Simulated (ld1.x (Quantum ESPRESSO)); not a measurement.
**Cu: generating and testing a PAW potential**

Aim: build the potential from the settings below, then test how well it stands in for the atom: other configurations, scattering, ghost states and the plane-wave cutoff that it needs.

The numbers are computed with ld1.x (Quantum ESPRESSO) 7.5 (PBE, scalar-relativistic, spin-unpolarised reference atom).

### Step 1. Starting point

Typed settings, in words:

| Property | Result |
| --- | --- |
| element | copper (Cu, Z = 29) |
| type | PAW |
| frozen core | [Ne] |
| valence charge | 19 |
| reference configuration | 3s2 3p6 3d10 4s0.5 4p0.5 |
| partial waves | 3s (bound): rcut 1.00, rcutus 1.10 bohr; 4s (bound): rcut 1.00, rcutus 1.10 bohr; 3p (bound): rcut 1.05, rcutus 1.25 bohr; 4p (bound): rcut 1.05, rcutus 1.25 bohr; 3d (bound): rcut 1.20, rcutus 1.55 bohr; 3d channel at 0.05 Ry: rcut 1.20, rcutus 1.55 bohr |
| local potential | all-electron potential smoothed inside 1.00 bohr (lloc = -1) |
| core correction | Bessel-smoothed model core inside 1.05 bohr |
| augmentation charge | PSQ, inside the norm-conserving radii |

The nodes and maxima of the atom's own shells, from an earlier all-electron run, set the scale for the radii.

All-electron outer shells of the reference configuration (PBE, scalar-relativistic, ld1.x):

```tsv
shell	level (eV)	outermost node (bohr)	outermost maximum (bohr)
2s	-1063.54	0.07	0.20
2p	-918.05	–	0.16
3s	-115.85	0.29	0.61
3p	-73.30	0.26	0.62
3d	-6.18	–	0.60
4s	-5.42	0.89	2.24
4p	-1.27	0.97	3.47
```

### Step 2. Generating the potential

Cu.in reads:

```
 &input
   title='Cu', zed=29., rel=1, dft='PBE', iswitch=3,
   config='[Ar] 3d10 4s0.5 4p0.5',
   nld=3, rlderiv=1.70, eminld=-11.0, emaxld=5.0, deld=0.04
 /
 &inputp
   pseudotype=3, lpaw=.true., tm=.true., lloc=-1, rcloc=1.00,
   nlcc=.true., new_core_ps=.true., rcore=1.05,
   which_augfun='PSQ', rmatch_augfun_nc=.true.,
   file_pseudopw='Cu.UPF', file_wfcaegen='ae.wfc', file_wfcncgen='nc.wfc', file_beta='beta', file_chi='chi', file_wfcusgen='us.wfc'
 /
6
3S  1  0   2.00   0.00  1.00  1.10  0.0
4S  2  0   0.50   0.00  1.00  1.10  0.0
3P  2  1   6.00   0.00  1.05  1.25  0.0
4P  3  1   0.50   0.00  1.05  1.25  0.0
3D  3  2  10.00   0.00  1.20  1.55  0.0
3D  3  2   0.00   0.05  1.20  1.55  0.0
 &test
   configts(1)='3s2 3p6 3d10 4s0.5 4p0.5'
 /
```

Started as:

```
$ ld1.x < Cu.in > Cu.out
```

Output in Cu.out (without the banner and most projector matrices):

```text
     Program LD1 v.7.5
     --------------------------- All-electron run ----------------------------

     Cu
     scalar relativistic calculation

     atomic number is 29.00
     dft =PBE   lsd =0 sic =0 latt =0  beta=0.20 tr2=1.0E-14
     Exchange-correlation= PBE
                           (   1   4   3   4   0   0   0)
     mesh =1199 r(mesh) = 100.25372 a.u. xmin = -7.00 dx = 0.01250
     1 Ry =  13.60569312 eV, c = 137.03599908

     n l     nl                  e(Ry)          e(Ha)          e(eV)
     1 0     1S 1( 2.00)      -650.6330      -325.3165     -8852.3132
     2 0     2S 1( 2.00)       -78.1687       -39.0844     -1063.5396
     2 1     2P 1( 6.00)       -67.4753       -33.7376      -918.0480
     3 0     3S 1( 2.00)        -8.5146        -4.2573      -115.8477
     3 1     3P 1( 6.00)        -5.3872        -2.6936       -73.2968
     3 2     3D 1(10.00)        -0.4542        -0.2271        -6.1794
     4 0     4S 1( 0.50)        -0.3981        -0.1991        -5.4169
     4 1     4P 1( 0.50)        -0.0934        -0.0467        -1.2705

     final scf error:  1.9E-15 reached in  34 iterations

     Etot =   -3309.553861 Ry,   -1654.776931 Ha,  -45028.774209 eV

     Ekin =    3358.784683 Ry,    1679.392342 Ha,   45698.593666 eV
     Encl =   -7966.690481 Ry,   -3983.345240 Ha, -108392.345887 eV
     Eh   =    1433.363959 Ry,     716.681979 Ha,   19501.910155 eV
     Exc  =    -135.012022 Ry,     -67.506011 Ha,   -1836.932143 eV

     normalization and overlap integrals

     s(1S/1S) =  1.000000  <r> =   0.0521  <r2> =    0.0037  r(max) =   0.0341
     s(2S/2S) =  1.000000  <r> =   0.2352  <r2> =    0.0653  r(max) =   0.1960
     s(2P/2P) =  1.000000  <r> =   0.2064  <r2> =    0.0523  r(max) =   0.1585
     s(3S/3S) =  1.000000  <r> =   0.7121  <r2> =    0.5867  r(max) =   0.6112
     s(3P/3P) =  1.000000  <r> =   0.7497  <r2> =    0.6656  r(max) =   0.6189
     s(3D/3D) =  1.000000  <r> =   1.0377  <r2> =    1.5299  r(max) =   0.6036
     s(4S/4S) =  1.000000  <r> =   2.8660  <r2> =    9.6992  r(max) =   2.2428
     s(4P/4P) =  1.000000  <r> =   4.8825  <r2> =   29.4740  r(max) =   3.4736

     ------------------------ End of All-electron run ------------------------

     --------------------- Generating PAW atomic setup --------------------

      Generating local potential from pseudized AE potential:
      Matching radius rcloc =   1.0000

      Local pseudo, rcloc= 1.008 Estimated cut-off energy=    24.60 Ry

      Computing core charge for nlcc:

       r > 1.06 : true rho core
      Core charge pseudized with two Bessel functions
      Integrated core pseudo-charge :   0.01
      Wfc-us  3S rcutus= 1.114  Estimated cut-off energy=    42.97 Ry
      Wfc-us  4S rcutus= 1.114  Estimated cut-off energy=    86.04 Ry
      Wfc-us  3P rcutus= 1.262  Estimated cut-off energy=    52.97 Ry
      Wfc-us  4P rcutus= 1.262  Estimated cut-off energy=    99.03 Ry
      Wfc-us  3D rcutus= 1.541  Estimated cut-off energy=    48.97 Ry
      Wfc-us  3D rcutus= 1.541  Estimated cut-off energy=    56.48 Ry

     Required augmentation: PSQ   radius:    1.550000

     Q pseudized with Bessel functions
     Expected ecutrho=     294.5470 due to l1=  1   l2=  2

     Estimated PAW energy = -486.467509 Ryd

     The PAW screened D coefficients
    10.11712     3.63815     0.00000     0.00000     0.00000     0.00000
     3.63815     1.07894     0.00000     0.00000     0.00000     0.00000
     0.00000     0.00000    -2.43224     0.23756     0.00000     0.00000
     0.00000     0.00000     0.23756    -0.02382     0.00000     0.00000
     0.00000     0.00000     0.00000     0.00000    -1.16158    -0.59705
     0.00000     0.00000     0.00000     0.00000    -0.59705    -0.29981

     The PAW descreened D coefficients (US)
     1.75435    -0.25536     0.00000     0.00000     0.00000     0.00000
    -0.25536    -0.87904     0.00000     0.00000     0.00000     0.00000
     0.00000     0.00000     4.51016    -0.17842     0.00000     0.00000
     0.00000     0.00000    -0.17842    -0.60584     0.00000     0.00000
     0.00000     0.00000     0.00000     0.00000     8.17371     5.05030
     0.00000     0.00000     0.00000     0.00000     5.05030     3.10958

     ------------------- End of pseudopotential generation -------------------

     [... the all-electron block is printed once more ...]


     Computing logarithmic derivative in   1.69295
     Computing logarithmic derivative in   1.69295
     Computing the partial wave expansion
     R is outside the sphere for l=    0 j= 0.00
     R is outside the sphere for l=    0 j= 0.00
     R is outside the sphere for l=    1 j= 0.00
     R is outside the sphere for l=    1 j= 0.00
     R is outside the sphere for l=    2 j= 0.00
     R is outside the sphere for l=    2 j= 0.00

     ---------------------- Testing the pseudopotential ----------------------

     Cu
     scalar relativistic calculation

     atomic number is 29.00   valence charge is 19.00
     dft = SLA  PW   PBX  PBC   lsd =0 sic =0 latt =0  beta=0.20 tr2=1.0E-14
     mesh =1199 r(mesh) = 100.25372 xmin = -7.00 dx = 0.01250

     n l     nl             e AE (Ry)        e PS (Ry)    De AE-PS (Ry)
     1 0     3S   1( 2.00)       -8.51465       -8.51461       -0.00004
     2 1     3P   1( 6.00)       -5.38721       -5.38719       -0.00003
     3 2     3D   1(10.00)       -0.45418       -0.45416       -0.00002
     2 0     4S   1( 0.50)       -0.39813       -0.39813       -0.00000
     3 1     4P   1( 0.50)       -0.09338       -0.09338       -0.00000

     eps = 4.3E-15  iter =  6

     Etot =   -3309.553861 Ry,   -1654.776931 Ha,  -45028.774209 eV
     Etotps =  -486.467491 Ry,    -243.233746 Ha,   -6618.727400 eV

     Ekin =     438.120320 Ry,     219.060160 Ha,    5960.930631 eV
     Encl =   -1141.265031 Ry,    -570.632516 Ha,  -15527.701785 eV
     Ehrt =     351.689269 Ry,     175.844634 Ha,    4784.976263 eV
     Ecxc =    -135.012049 Ry,     -67.506025 Ha,   -1836.932510 eV
     (Ecc =      -0.002283 Ry,      -0.001142 Ha,      -0.031064 eV)

     ---------------------- End of pseudopotential test ----------------------
```

Wall time 2.1 s (1 thread, shared host). This counts the later configuration tests of the new file too.

All-electron and pseudo partial waves u(r) = r·R(r), from the program's wave files:

| r (bohr) | 4s AE | 4s PS | 4p AE | 4p PS |
| --- | --- | --- | --- | --- |
| 0.078 | 0.0320 | -0.1422 | 0.0669 | -0.0149 |
| 0.155 | 0.1569 | -0.2670 | 0.0744 | -0.0557 |
| 0.232 | 0.0870 | -0.3636 | 0.0199 | -0.1133 |
| 0.310 | -0.0539 | -0.4239 | -0.0479 | -0.1759 |
| 0.388 | -0.1748 | -0.4434 | -0.1010 | -0.2293 |
| 0.465 | -0.2432 | -0.4248 | -0.1311 | -0.2623 |
| 0.542 | -0.2599 | -0.3753 | -0.1401 | -0.2697 |
| 0.620 | -0.2354 | -0.3027 | -0.1323 | -0.2508 |
| 0.698 | -0.1823 | -0.2173 | -0.1124 | -0.2102 |
| 0.775 | -0.1133 | -0.1286 | -0.0852 | -0.1567 |
| 0.852 | -0.0364 | -0.0411 | -0.0536 | -0.0987 |
| 0.930 | 0.0438 | 0.0431 | -0.0194 | -0.0427 |
| 1.008 | 0.1221 | 0.1222 | 0.0155 | 0.0065 |
| 1.085 | 0.1952 | 0.1952 | 0.0496 | 0.0474 |
| 1.162 | 0.2627 | 0.2627 | 0.0827 | 0.0825 |
| 1.240 | 0.3246 | 0.3246 | 0.1148 | 0.1148 |
| 1.318 | 0.3799 | 0.3799 | 0.1453 | 0.1453 |
| 1.395 | 0.4280 | 0.4280 | 0.1736 | 0.1736 |
| 1.472 | 0.4698 | 0.4698 | 0.2001 | 0.2001 |
| 1.550 | 0.5062 | 0.5062 | 0.2251 | 0.2251 |
| 1.628 | 0.5370 | 0.5370 | 0.2484 | 0.2484 |
| 1.705 | 0.5623 | 0.5623 | 0.2696 | 0.2696 |
| 1.782 | 0.5829 | 0.5829 | 0.2893 | 0.2893 |
| 1.860 | 0.5995 | 0.5995 | 0.3077 | 0.3077 |
| 1.938 | 0.6122 | 0.6122 | 0.3245 | 0.3245 |
| 2.015 | 0.6212 | 0.6212 | 0.3398 | 0.3398 |

(Continued in part 2 of 2.)
